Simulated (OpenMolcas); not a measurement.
**Fe⁴⁺ among point charges: CASSCF and CASPT2 levels and susceptibility**

How does a field of 4 point charges split the states of Fe⁴⁺, and what χT follows?

Method: state-averaged CASSCF and CASPT2, spin-orbit coupling by RASSI with atomic mean-field integrals. Code: OpenMolcas 26.06.

### Step 1. Starting point

```
Species                           : Fe⁴⁺ (iron, Z = 26, 22 electrons)
Basis                             : ANO-RCC-VDZP [5s4p2d1f], 34 functions
Scalar Hamiltonian                : DKH2, point nucleus
Inactive shells                   : 1s 2s 2p 3s 3p
Active space                      : 4 electrons in 5 orbitals (3d)
Some configurations of this space : 3d4
Orbitals                          : optimised for each spin and parity, averaged over all roots
```

Outer shells as boxes (Hund's rule):

3d4
```
3d [↑ ][↑ ][↑ ][↑ ][  ]
```

The ion sits among 4 point charges of -3 e arranged as a tetrahedron (Td), 1.76 Å from the ion.

The work runs as a chain of OpenMolcas steps in one folder; each step below is one input file. Labels, J, g values, rates, χT and fits are worked out afterwards by a script from the matrices that RASSI stores.

### Step 2. One- and two-electron integrals

a.inp

```
&GATEWAY
Coord
1

Fe 0.0 0.0 0.0
Basis=ANO-RCC-VDZP
Group=NoSym
NoMove
AngMom=0.0 0.0 0.0
AMFI
XField
4 Angstrom 0
1.016136 1.016136 1.016136 -3.000000
1.016136 -1.016136 -1.016136 -3.000000
-1.016136 1.016136 -1.016136 -3.000000
-1.016136 -1.016136 1.016136 -3.000000
&SEWARD
```

Started as:

```console
$ OMP_NUM_THREADS=1 MOLCAS_MEM=1689 MOLCAS_PROJECT=a pymolcas a.inp > a.log
```

Standard output:

```text
Basis set label: FE.ANO-RCC...5S4P2D1F.

      Electronic valence basis set:
      ------------------
      Associated Effective Charge  26.000000 au
      Associated Actual Charge     26.000000 au
      Nuclear Model: Point charge

      Shell  nPrim  nBasis  Cartesian Spherical Contaminant
         s      21       5        X
         p      15       4        X
         d      10       2                 X
         f       6       1                 X
                  Relativistic Douglas-Kroll-Hess integrals:
                    - DKH order of Hamiltonian: 2
                    - DKH order of Properties : 0
                  Atomic mean-field integrals
```

### Step 3. CASSCF: quintets, 5 roots

a.inp

```
&RASSCF
FileOrb=start.orb
Symmetry=1
Spin=5
nActEl=4 0 0
Inactive=9
Ras2=5
CIRoot=5 5 1
SDav=5
CIMx=300
Iter=120 100
PrWF=0.3
OrbListing=Nothing
MaxOrb=0
>>> COPY $Project.JobIph JOB001
```

Started as:

```console
$ OMP_NUM_THREADS=1 MOLCAS_MEM=1689 MOLCAS_PROJECT=a pymolcas a.inp > a.log
```

start.orb holds the contracted functions of the basis, ordered by shell, or the orbitals of the step before.

Standard output (excerpt; [...] marks lines left out):

```text
[...]
      Number of active orbitals                  5
[...]
      Spin quantum number                      2.0
[...]
      Active orbitals                            5
[...]
      Number of CSFs                             5
      Number of root(s) required                 5
[...]
      Convergence after  8 iterations
[...]
      Natural orbitals and occupation numbers for root  1
      sym 1:   1.000000   1.000000   1.000000   0.000000   1.000000
      Natural orbitals and occupation numbers for root  2
      sym 1:   0.000000   1.000000   1.000000   1.000000   1.000000
      Natural orbitals and occupation numbers for root  3
      sym 1:   1.000000  -0.000000   1.000000   1.000000   1.000000
::    RASSCF root number  1 Total energy:  -1281.94341116
::    RASSCF root number  2 Total energy:  -1281.94341116
::    RASSCF root number  3 Total energy:  -1281.94341116
::    RASSCF root number  4 Total energy:  -1281.93277097
::    RASSCF root number  5 Total energy:  -1281.93277097
```

### Step 4. Reference wave functions, triplets, 45 roots

a.inp

```
&RASSCF
FileOrb=start.orb
Symmetry=1
Spin=3
nActEl=4 0 0
Inactive=9
Ras2=5
CIRoot=45 45 1
SDav=45
CIMx=300
Iter=120 100
PrWF=0.3
OrbListing=Nothing
MaxOrb=0
>>> COPY $Project.JobIph JOB002
```

Standard output (excerpt; [...] marks lines left out):

```text
[...]
      Number of active orbitals                  5
[...]
      Spin quantum number                      1.0
[...]
      Active orbitals                            5
[...]
      Number of CSFs                            45
      Number of root(s) required                45
[...]
      Convergence after  7 iterations
[...]
      Natural orbitals and occupation numbers for root  1
      sym 1:   1.633071   0.302312   0.307262   0.790366   0.966990
      Natural orbitals and occupation numbers for root  2
      sym 1:   0.295502   1.496662   0.402484   1.110060   0.695291
      Natural orbitals and occupation numbers for root  3
      sym 1:   0.295743   1.490234   0.407068   1.116830   0.690125
::    RASSCF root number  1 Total energy:  -1281.82656331
::    RASSCF root number  2 Total energy:  -1281.82656331
::    RASSCF root number  3 Total energy:  -1281.82656331
[...]
::    RASSCF root number 27 Total energy:  -1281.77961417
::    RASSCF root number 28 Total energy:  -1281.77961417
::    RASSCF root number 29 Total energy:  -1281.77961417
::    RASSCF root number 30 Total energy:  -1281.77920859
```

### Step 5. Reference wave functions, singlets, 50 roots

a.inp

```
&RASSCF
FileOrb=start.orb
Symmetry=1
Spin=1
nActEl=4 0 0
Inactive=9
Ras2=5
CIRoot=50 50 1
SDav=50
CIMx=300
Iter=120 100
PrWF=0.3
OrbListing=Nothing
MaxOrb=0
>>> COPY $Project.JobIph JOB003
```

Standard output (excerpt; [...] marks lines left out):

```text
[...]
      Number of active orbitals                  5
[...]
      Spin quantum number                      0.0
[...]
      Active orbitals                            5
[...]
      Number of CSFs                            50
      Number of root(s) required                50
[...]
      Convergence after  7 iterations
[...]
      Natural orbitals and occupation numbers for root  1
      sym 1:   0.139464   1.790804   1.790804   0.139464   0.139464
      Natural orbitals and occupation numbers for root  2
      sym 1:   0.670479   1.299636   1.507683   0.087599   0.434603
      Natural orbitals and occupation numbers for root  3
      sym 1:   0.093083   1.226256   1.580963   0.345996   0.753701
::    RASSCF root number  1 Total energy:  -1281.77531054
::    RASSCF root number  2 Total energy:  -1281.76868918
::    RASSCF root number  3 Total energy:  -1281.76868918
[...]
::    RASSCF root number 27 Total energy:  -1281.69313471
::    RASSCF root number 28 Total energy:  -1281.69313471
::    RASSCF root number 29 Total energy:  -1281.66544644
::    RASSCF root number 30 Total energy:  -1281.66299818
```

### Step 6. State interaction with spin-orbit coupling

a.inp

```
&RASSI
NrOfJobIphs=3 5 45 50
1 2 3 4 5
1 2 3 4 5 6 7 8 9 10 11 12 13 14 15 16 17 18 19 20 21 22 23 24 25 26 27
28 29 30 31 32 33 34 35 36 37 38 39 40 41 42 43 44 45
1 2 3 4 5 6 7 8 9 10 11 12 13 14 15 16 17 18 19 20 21 22 23 24 25 26 27
28 29 30 31 32 33 34 35 36 37 38 39 40 41 42 43 44 45 46 47 48 49 50
IphNames
JOB001
JOB002
JOB003
EJob
SpinOrbit
DIPRint=1.0
SOCoupling=1000.0
Subsets=2
Property=9
'ANGMOM' 1 'ANGMOM' 2 'ANGMOM' 3 'MLTPL  1' 1 'MLTPL  1' 2 'MLTPL  1' 3
'AMFI' 1 'AMFI' 2 'AMFI' 3
SOProperty=3
'ANGMOM' 1 'ANGMOM' 2 'ANGMOM' 3
```

Standard output (excerpt; [...] marks lines left out):

```text
SPIN-FREE ENERGIES:
  (Shifted by EMIN (a.u.) =      -1281.9434111609)
 SF State       Relative EMIN(au)   Rel lowest level(eV)    D:o, cm**(-1)      L_eff
     1             0.0000000000        0.0000000000              0.0000         2.0
     2             0.0000000000        0.0000000000              0.0000         2.0
     3             0.0000000000        0.0000000000              0.0000         2.0
     4             0.0106401910        0.2895343474           2335.2520         2.0
     5             0.0106401910        0.2895343474           2335.2520         2.0
     6             0.1168478554        3.1795921242          25645.1400         4.6
     7             0.1168478554        3.1795921242          25645.1400         4.6
     8             0.1168478554        3.1795921242          25645.1400         4.6
     9             0.1211249103        3.2959767190          26583.8450         4.9
    10             0.1211249103        3.2959767190          26583.8450         4.9
[...]
Eigenvalues of complex Hamiltonian:
   -----------------------------------
  (Shifted by EMIN (a.u.) =      -1281.9434111609)
 SO State       Relative EMIN(au)   Rel lowest level(eV)    D:o, cm**(-1)     J-value
     1            -0.0022449027        0.0000000000              0.0000         1.1
     2            -0.0018546343        0.0106197444             85.6540         1.5
     3            -0.0018546343        0.0106197444             85.6540         1.5
     4            -0.0018546343        0.0106197444             85.6540         1.5
     5            -0.0014510693        0.0216013075            174.2263         1.8
     6            -0.0014510693        0.0216013075            174.2263         1.9
     7            -0.0014510693        0.0216013075            174.2263         1.7
     8             0.0000310124        0.0619308033            499.5056         2.2
     9             0.0000310124        0.0619308033            499.5056         2.3
    10             0.0003330820        0.0701505368            565.8022         2.7
    11             0.0003330820        0.0701505368            565.8022         2.4
[...]
```

These steps took 23 s in all on 1 thread of Arm Neoverse V1, shared host.

Spin-free states, with their symmetry labels:

| state | degeneracy | E (cm-1) | free-ion L (%) |
| --- | --- | --- | --- |
| 5T2 | 3 | 0 | D (100) |
| 5E | 2 | 2335 | D (100) |
| 3T1 | 3 | 25645 | H (85) |
| 3T2 | 3 | 26584 | H (94) |
| 3T1 | 3 | 27766 | H (79) |
| 3E | 2 | 28420 | H (98) |
| 3T1 | 3 | 30375 | P (70) |
| 3T2 | 3 | 31408 | F (70) |
| 3T1 | 3 | 32222 | F (59) |
| 3A2 | 1 | 32576 | F (100) |
| 3T2 | 3 | 33563 | G (75) |
| 3E | 2 | 34703 | G (98) |
| 3T1 | 3 | 35949 | G (82) |
| 3A1 | 1 | 36038 | G (100) |
| 1A1 | 1 | 36894 | I (62) |
| 1T1 | 3 | 38347 | I (78) |
| 1T2 | 3 | 39746 | I (98) |
| 1E | 2 | 41320 | I (56) |
| 1A2 | 1 | 41762 | I (100) |
| 1T2 | 3 | 41971 | I (92) |
| 1A1 | 1 | 42159 | G (57) |
| 1T1 | 3 | 42868 | G (78) |
| 3T2 | 3 | 43626 | D (99) |
| 1E | 2 | 43737 | G (56) |

With spin-orbit coupling:

```csv
E (cm-1),Degeneracy,Label,2S+1
0.0,1,A1,5
85.7,3,T1,5
174.2,3,T2,5
499.5,2,E,5
565.8,3,T1,5
839.3,3,T2,5
2807,1,A2,5
2851,3,T2,5
2892,2,E,5
2921,3,T1,5
2950,1,A1,5
25566,1,A1,3
25888,3,T1,3
26166,2,E,3
26257,3,T2,3
26883,3,T1,3
26999,2,E,3
27172,3,T2,3
27275,1,A2,3
28027,3,T2,3
28086,2,E,3
28199,3,T1,3
28379,1,A1,3
28889,3,T1,3
```

The table of states holds 24 of 43 computed; the rest, higher up, is left out.

Powder χT (cm³ K/mol): 0.04 at 2 K, 0.10 at 5 K, 0.20 at 10 K, 0.39 at 20 K, 0.89 at 50 K, 1.28 at 100 K, 1.48 at 150 K, 1.63 at 200 K, 1.77 at 250 K, 1.89 at 300 K.

Orbitals of the lowest block (energies include the constant potential of the surroundings):

| shell | space | energy (hartree) | mean occupation | ⟨r²⟩ (bohr²) |
| --- | --- | --- | --- | --- |
| 1s | inactive | -262.3044 | 2.000 | 0.00455 |
| 2s | inactive | -31.1213 | 2.000 | 0.0830 |
| 2p | inactive | -26.1877 | 6.000 | 0.0677 |
| 3s | inactive | -2.8038 | 2.000 | 0.746 |
| 3p | inactive | -1.2862 | 6.000 | 0.813 |
| 3d | RAS2 |  | 4.000 | 1.05 |

[end of part 1 of 2]
